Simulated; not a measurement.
# CsFe2As2 (I4/mmm): which magnetic order lies lowest, part 2 of 4

Which of a few magnetic orders of CsFe2As2 (I4/mmm) is lowest at one geometry?

DFT PBE, scalar-relativistic, plane waves, PAW.

### Step 3. Ferromagnetic, larger cell

The input, input.yaml:

```yaml
crystal:
  lattice:
    - [3.7464472083, 0.0, 0.0]
    - [0.0, 3.7464472083, 0.0]
    - [0.0, 0.0, 15.6317021919]
  atoms:
    - { symbol: Cs, position: [0.0, 0.0, 0.0] }
    - { symbol: Fe, position: [0.0, 0.5, 0.25], spin: 2.5 }
    - { symbol: Fe, position: [0.5, 0.0, 0.25], spin: 2.5 }
    - { symbol: As, position: [0.0, 0.0, 0.3410982933] }
    - { symbol: As, position: [0.0, 0.0, 0.6589017067] }
    - { symbol: Cs, position: [0.5, 0.5, 0.5] }
    - { symbol: Fe, position: [0.5, 1.0, 0.75], spin: 2.5 }
    - { symbol: Fe, position: [1.0, 0.5, 0.75], spin: 2.5 }
    - { symbol: As, position: [0.5, 0.5, 0.8410982933] }
    - { symbol: As, position: [0.5, 0.5, 1.1589017067] }
basis:
  ecutwfc: 300
  ecutrho_ratio: 4
kpoints:
  mp_grid: { grid: [4, 4, 1] }
hamiltonian:
  xc: pbe
scf:
  occupations: { method: gaussian, width: 0.05 }
  lower_state_search: "off"
output:
  forces: true
  stress: true
  eigenvalues: true
  populations: true
magnetization:
  spin_polarized: true
```

Launch:

```
$ dft run input.yaml --threads 1 --pin off --max-ram 2560MiB --backend cpu --events-out ev --progress --plain --runs-dir out
```

The program printed (excerpt; [...] marks lines left out):

```text
Warning: basis.ecutwfc = 300 eV is below the records' recommended 420 eV, and the density's cutoff is lower with it unless basis.ecutrho_ratio is high enough to keep the records' density cutoff: compare with a run at a higher cutoff
Warning: basis.ecutrho_ratio = 4 (ecutrho = 1200 eV) is below the records' recommended 1680 eV
Warning: RAYON_NUM_THREADS=1 ignored (pool sized by the plan → 1); use --threads N
[...]
Pseudopotentials: kind: paw
Pseudopotential: Cs, paw, valence charge 9, recommended cutoff 420 eV (normal), Cs.paw
Pseudopotential: Fe, paw, valence charge 16, recommended cutoff 420 eV (normal), Fe.paw
[...]
       -0.442759       0.000000       0.000000
        0.000000      -0.442759       0.000000
        0.000000       0.000000       0.080589
  P = ⅓ Tr σ = -0.2683 GPa (-2.683 kbar)
--- Band table (eV; the first three rows and the last of 12) ---
[...]
--- Löwdin populations: 10 sites ---
  site symbol       q [e]    m [muB]
     0     Cs      8.2054    -0.0100
     1     Fe     15.6324     1.0228
     2     Fe     15.6324     1.0228
     3     As     15.4828    -0.1778
     4     As     15.4828    -0.1778
     5     Cs      8.2054    -0.0100
     6     Fe     15.6324     1.0228
     7     Fe     15.6324     1.0228
     8     As     15.4828    -0.1778
     9     As     15.4828    -0.1778
  spilling = 0.007947 (of n_electrons = 142.000000)
```

Wall time 78 s (1 thread of Intel Xeon Platinum 8488C (Sapphire Rapids), shared host); peak memory 0.82 GiB.

Read off: volume 21.940 Å³/atom, pressure -0.27 GPa, metallic, moments in the atoms' spheres Fe 0.97; As -0.08 μB.

### Step 4. Antiferromagnetic, propagation vector (1, 1, 1)

input.yaml: that of step 3 with these lines changed.

```diff
@@ -12,4 +12,4 @@
     - { symbol: Cs, position: [0.5, 0.5, 0.5] }
-    - { symbol: Fe, position: [0.5, 1.0, 0.75], spin: 2.5 }
-    - { symbol: Fe, position: [1.0, 0.5, 0.75], spin: 2.5 }
+    - { symbol: Fe, position: [0.5, 1.0, 0.75], spin: -2.5 }
+    - { symbol: Fe, position: [1.0, 0.5, 0.75], spin: -2.5 }
     - { symbol: As, position: [0.5, 0.5, 0.8410982933] }
```

Launch:

```
$ dft run input.yaml --threads 1 --pin off --max-ram 2560MiB --backend cpu --events-out ev --progress --plain --runs-dir out
```

The program printed:

```text
Warning: basis.ecutwfc = 300 eV is below the records' recommended 420 eV, and the density's cutoff is lower with it unless basis.ecutrho_ratio is high enough to keep the records' density cutoff: compare with a run at a higher cutoff
Warning: basis.ecutrho_ratio = 4 (ecutrho = 1200 eV) is below the records' recommended 1680 eV
Warning: RAYON_NUM_THREADS=1 ignored (pool sized by the plan → 1); use --threads N
[... 10 set-up lines as earlier in the session ...]
Crystal: 10 atoms, lattice volume = 219.404 Å³
Basis set: ecut = 300 eV, 2613 PW (Γ), exchange–correlation on 48×48×180 points (8 copies of the dense FFT grid, shifted against one another)
Bands: 92, of which v1, the nominal top of the filled ones, is band 71 counted from 1 (70 counted from 0)
Symmetry: 16 space group operations
Space group: P4/nmm (ITA 129), of the structure as read, at distance tolerance 6.0e-5 Å
Magnetic group: BNS 129.422 (UNI 1082), of the structure as read, at distance tolerance 6.0e-5 Å
k-points: 6 of 16
[... 8 set-up lines as earlier in the session ...]
Starting moments: Σ|m| = 10 μB on 4 of 10 sites
Starting magnetic order: antiferromagnet; a translation exchanges its spin sublattices: spin-degenerate at every k-point
[... 2 set-up lines as earlier in the session ...]
SCF iter   1: F=—  HF=-48690.546874 eV  |F-HF|=—  |Δ(HF+E_count)|=         —  Δρ=5.08e-2 (↑5.08e-2 ↓5.08e-2)  dr2=1.72e1  dr2_m=2.39e0  M=0.000 μB ∫|m|=7.438 μB  β_m=0.30  ethr=3.10e-3  ⟨swp⟩=5.3  Hψ=1878  notcnv=0  defer=12
preconditioner: auto → Resta (q_TF=auto, 2.537 Å⁻¹)  ε∞=7.3  [insulator: Δε(μ)=0.090 eV  Ē_g=8.111 eV  σ=0.050 eV  W_gap=0.73  n_scr=68 (ndim 8)  ℏωp=20.4 eV  f_vac=0.004  D(μ)=10.21/eV (n_scr^D=94)  ε∞_Penn≈7.3]
spin=Collinear: Resta preconditioning applied to the charge; magnetization (m = ρ↑ − ρ↓) channel mixes plain (no charge-response kernel on spin).
SCF iter   2: F=—  HF=-48689.481189 eV  |F-HF|=—  |Δ(HF+E_count)|=    1.07e0  Δρ=3.88e-2 (↑3.88e-2 ↓3.88e-2)  dr2=7.31e0  dr2_m=1.38e0  M=0.000 μB ∫|m|=7.506 μB  β_m=0.30  ethr=3.10e-3  ⟨swp⟩=2.3  Hψ=826  notcnv=0  defer=75
preconditioner: auto → Kerker (q_TF=auto, 2.537 Å⁻¹)  [metal: Δε(μ)=0.006 eV  Ē_g=8.009 eV  σ=0.050 eV  W_gap=0.07  n_scr=68 (ndim 8)  ℏωp=20.4 eV  f_vac=0.004  D(μ)=14.74/eV (n_scr^D=148)]
spin=Collinear: Kerker preconditioning applied to the charge; magnetization (m = ρ↑ − ρ↓) channel mixes plain (no charge-response kernel on spin).
SCF iter   3: F=—  HF=-48689.075467 eV  |F-HF|=—  |Δ(HF+E_count)|=   4.06e-1  Δρ=2.70e-2 (↑2.70e-2 ↓2.70e-2)  dr2=2.11e0  dr2_m=1.13e0  M=0.000 μB ∫|m|=7.150 μB  β_m=0.30  ethr=3.10e-3  ⟨swp⟩=2.0  Hψ=702  notcnv=0  defer=71
SCF iter   4: F=—  HF=-48688.643837 eV  |F-HF|=—  |Δ(HF+E_count)|=   4.32e-1  Δρ=2.00e-2 (↑2.00e-2 ↓2.00e-2)  dr2=4.81e-1  dr2_m=7.48e-1  M=0.000 μB ∫|m|=6.957 μB  β_m=0.30  ethr=1.49e-3  ⟨swp⟩=2.0  Hψ=799  notcnv=0  defer=77
SCF iter   5: F=—  HF=-48688.693682 eV  |F-HF|=—  |Δ(HF+E_count)|=   4.98e-2  Δρ=1.72e-2 (↑1.72e-2 ↓1.72e-2)  dr2=3.85e-1  dr2_m=5.69e-1  M=0.000 μB ∫|m|=6.755 μB  β_m=0.30  ethr=3.39e-4  ⟨swp⟩=2.0  Hψ=578  notcnv=0  defer=79
SCF iter   6: F=—  HF=-48688.711657 eV  |F-HF|=—  |Δ(HF+E_count)|=   1.80e-2  Δρ=1.37e-2 (↑1.37e-2 ↓1.37e-2)  dr2=4.21e-2  dr2_m=3.71e-1  M=0.000 μB ∫|m|=6.622 μB  β_m=0.30  ethr=2.71e-4  ⟨swp⟩=2.0  Hψ=846  notcnv=0  defer=79
SCF iter   7: F=—  HF=-48688.737572 eV  |F-HF|=—  |Δ(HF+E_count)|=   2.59e-2  Δρ=1.07e-2 (↑1.07e-2 ↓1.07e-2)  dr2=1.69e-2  dr2_m=2.24e-1  M=0.000 μB ∫|m|=6.534 μB  β_m=0.30  ethr=2.96e-5  ⟨swp⟩=2.2  Hψ=925  notcnv=0  defer=76
SCF iter   8: F=—  HF=-48688.767512 eV  |F-HF|=—  |Δ(HF+E_count)|=   2.99e-2  Δρ=8.19e-3 (↑8.19e-3 ↓8.19e-3)  dr2=1.08e-2  dr2_m=1.33e-1  M=0.000 μB ∫|m|=6.466 μB  β_m=0.30  ethr=1.19e-5  ⟨swp⟩=2.0  Hψ=931  notcnv=0  defer=76
SCF iter   9: F=—  HF=-48688.767476 eV  |F-HF|=—  |Δ(HF+E_count)|=   3.52e-5  Δρ=6.25e-3 (↑6.25e-3 ↓6.25e-3)  dr2=8.69e-4  dr2_m=7.82e-2  M=0.000 μB ∫|m|=6.423 μB  β_m=0.30  ethr=7.63e-6  ⟨swp⟩=2.0  Hψ=850  notcnv=0  defer=78
Mixer restart at iter 9: flushing history
spin-set hold released at iteration 9 (site moments contracting): the magnetisation degrees of freedom join the quasi-Newton model from the next iteration; the mixer history was flushed
[... 5 lines left out ...]
SCF iter  15: F=—  HF=-48688.792914 eV  |F-HF|=—  |Δ(HF+E_count)|=   3.64e-4  Δρ=3.86e-4 (↑3.86e-4 ↓3.86e-4)  dr2=4.28e-5  dr2_m=2.72e-4  M=0.000 μB ∫|m|=5.855 μB  β_m=0.50  ethr=7.55e-8  ⟨swp⟩=2.0  Hψ=916  notcnv=0  defer=78
SCF iter  16: F=—  HF=-48688.792660 eV  |F-HF|=—  |Δ(HF+E_count)|=   2.54e-4  Δρ=8.86e-4 (↑8.86e-4 ↓8.86e-4)  dr2=1.79e-3  dr2_m=1.03e-3  M=0.000 μB ∫|m|=5.698 μB  β_m=0.71  ethr=3.02e-8  ⟨swp⟩=3.0  Hψ=1039  notcnv=0  defer=78  recentre
SCF iter  17: F=—  HF=-48688.793165 eV  |F-HF|=—  |Δ(HF+E_count)|=   5.04e-4  Δρ=1.36e-4 (↑1.36e-4 ↓1.36e-4)  dr2=4.99e-5  dr2_m=3.20e-5  M=0.000 μB ∫|m|=5.784 μB  β_m=0.73  ethr=3.02e-8  ⟨swp⟩=2.7  Hψ=966  notcnv=0  defer=78
SCF iter  18: F=—  HF=-48688.793052 eV  |F-HF|=—  |Δ(HF+E_count)|=   1.13e-4  Δρ=9.67e-5 (↑9.67e-5 ↓9.67e-5)  dr2=8.85e-6  dr2_m=1.48e-5  M=0.000 μB ∫|m|=5.813 μB  β_m=0.86  ethr=3.02e-8  ⟨swp⟩=2.0  Hψ=856  notcnv=0  defer=78
SCF iter  19: F=—  HF=-48688.793056 eV  |F-HF|=—  |Δ(HF+E_count)|=   4.62e-6  Δρ=5.16e-5 (↑5.16e-5 ↓5.16e-5)  dr2=1.16e-5  dr2_m=3.86e-6  M=0.000 μB ∫|m|=5.796 μB  β_m=0.79  ethr=6.23e-9  ⟨swp⟩=2.0  Hψ=890  notcnv=0  defer=78
SCF iter  20: F=—  HF=-48688.793057 eV  |F-HF|=—  |Δ(HF+E_count)|=   3.66e-7  Δρ=4.06e-5 (↑4.06e-5 ↓4.06e-5)  dr2=6.69e-6  dr2_m=2.25e-6  M=0.000 μB ∫|m|=5.798 μB  β_m=0.74  ethr=6.23e-9  ⟨swp⟩=1.3  Hψ=475  notcnv=0  defer=78
SCF iter  21: F=—  HF=-48688.793058 eV  |F-HF|=—  |Δ(HF+E_count)|=   8.82e-7  Δρ=1.45e-5 (↑1.45e-5 ↓1.45e-5)  dr2=2.06e-6  dr2_m=1.02e-7  M=0.000 μB ∫|m|=5.802 μB  β_m=0.64  ethr=4.71e-9  ⟨swp⟩=2.0  Hψ=589  notcnv=0  defer=78
SCF iter  22: F=—  HF=-48688.793057 eV  |F-HF|=—  |Δ(HF+E_count)|=   1.21e-7  Δρ=1.02e-5 (↑1.02e-5 ↓1.02e-5)  dr2=5.64e-7  dr2_m=7.82e-8  M=0.000 μB ∫|m|=5.802 μB  β_m=0.82  ethr=1.45e-9  ⟨swp⟩=1.5  Hψ=479  notcnv=0  defer=78
SCF iter  23: F=—  HF=-48688.793058 eV  |F-HF|=—  |Δ(HF+E_count)|=   2.86e-8  Δρ=3.79e-6 (↑3.79e-6 ↓3.79e-6)  dr2=1.11e-7  dr2_m=7.19e-9  M=0.000 μB ∫|m|=5.802 μB  β_m=0.78  ethr=3.97e-10  ⟨swp⟩=2.0  Hψ=513  notcnv=0  defer=78
SCF iter  24: F=-48688.793058 eV  HF=-48688.793058 eV  |F-HF|=1.21e-9  |Δ(HF+E_count)|=  5.53e-10  Δρ=6.57e-7 (↑6.57e-7 ↓6.57e-7)  dr2=1.81e-9  dr2_m=3.71e-10  M=0.000 μB ∫|m|=5.803 μB  ethr=7.04e-11  ⟨swp⟩=9.8  Hψ=2321  notcnv=0
SCF 1 converged in 24 iterations: F = -48688.793058 eV  dr2 = 1.81e-9
SCF converged after 24 iterations
Magnetization: 0.0000 μB (71.0000 up, 71.0000 down)
Absolute magnetization: 5.7967 μB (∫|ρ↑−ρ↓|, with the PAW one-centre terms)
Spin contamination: 2.3693 ħ² per cell (⟨S²⟩ above its minimum at these occupations)
Per-site moments (μB) at R_I (Å): [(6.051506522074959e-16, 1.4979892605443899), (1.2449053378622668, 0.9706295567452602), (1.2449053378622665, 0.9706295567452602), (-0.07194498016538164, 0.9706295567452605), (0.0719449801653816, 0.97062955674526), (-6.381527984885611e-16, 1.4979892605443896), (-1.2449053378622672, 0.97062955674526), (-1.2449053378622668, 0.97062955674526), (0.07194498016538153, 0.9706295567452604), (-0.07194498016538159, 0.9706295567452602)]
Free energy (F): -48688.793058 eV
Harris-Foulkes:  -48688.793058 eV  (|F-HF|=1.21e-9)
Internal energy: -48688.779965 eV  (E = F + TS)
E sigma→0 (E₀):  -48688.786511 eV
Entropy (-TS):   -0.013092 eV (-1.309 meV/atom)
Fermi energy:    10.756423 eV
--- Per-component energies (eV) ---
  E_band       = -2252.763050
  E_kinetic    = 2114.674806
  E_local      = -28765.761934  (includes V_loc(G=0)·N_el)
  E_nonlocal   = -1705.144948
  E_hartree    = 13836.822650
  E_xc         = -1139.917782
  E_vxc        = -1181.234451  (∫ρ·V_xc dr)
  E_paw        = -22977.649365  (= ΣΔE_a)
  E_vpaw       = -388.962156  (= ΣTr[D̂ρ^β])
  E_aug_tail   = 0.012992  (compensation charges beyond the density's cutoff)
  E_ewald      = -10051.816383
  E_smearing   = -0.013092  (= −TS)
  E_closure    = -0.000000  (closes the sum)
  Σ components = -48688.793058   (vs F -48688.793058, Δ=0.00e0)
--- Forces (eV/Å), atoms counted from 1 ---
  atom   1  Cs     0.00000000     0.00000000    -0.00000000
  atom   2  Fe     0.00000000     0.00000000     0.00000000
  atom   3  Fe     0.00000000     0.00000000     0.00000000
  atom   4  As     0.00000000     0.00000000     0.35900549
  atom   5  As     0.00000000     0.00000000    -0.35900549
  atom   6  Cs     0.00000000    -0.00000000     0.00000000
  atom   7  Fe    -0.00000000     0.00000000     0.00000000
  atom   8  Fe     0.00000000     0.00000000    -0.00000000
  atom   9  As     0.00000000     0.00000000     0.35900549
  atom  10  As     0.00000000     0.00000000    -0.35900549
  max |Σ_I F_I| component: 5.55e-17 eV/Å
--- Stress (GPa, compression-positive) ---
       -0.003698       0.000000       0.000000
        0.000000      -0.003698       0.000000
        0.000000       0.000000       1.536499
  P = ⅓ Tr σ = 0.5097 GPa (5.097 kbar)
--- Band table (eV; the first three rows and the last of 12) ---
[... 4 lines left out ...]
--- Löwdin populations: 10 sites ---
  site symbol       q [e]    m [muB]
     0     Cs      8.2042     0.0000
     1     Fe     15.6038     1.3022
     2     Fe     15.6038     1.3022
     3     As     15.5114    -0.1405
     4     As     15.5114     0.1405
     5     Cs      8.2042     0.0000
     6     Fe     15.6038    -1.3022
     7     Fe     15.6038    -1.3022
     8     As     15.5114     0.1405
     9     As     15.5114    -0.1405
  spilling = 0.007964 (of n_electrons = 142.000000)
```

It took 9 s on 1 thread of Intel Xeon Platinum 8488C (Sapphire Rapids), shared host; peak memory 0.56 GiB.

This gives: volume 21.940 Å³/atom, pressure 0.51 GPa, a metal on this mesh, moments in the atoms' spheres Fe 1.24, -1.24; As -0.07, 0.07 μB.

In this order, neighbours among magnetic atoms: 4 of 4 parallel, 4 of 4 parallel (shell by shell, nearest first).

(Continued in part 3 of 4.)
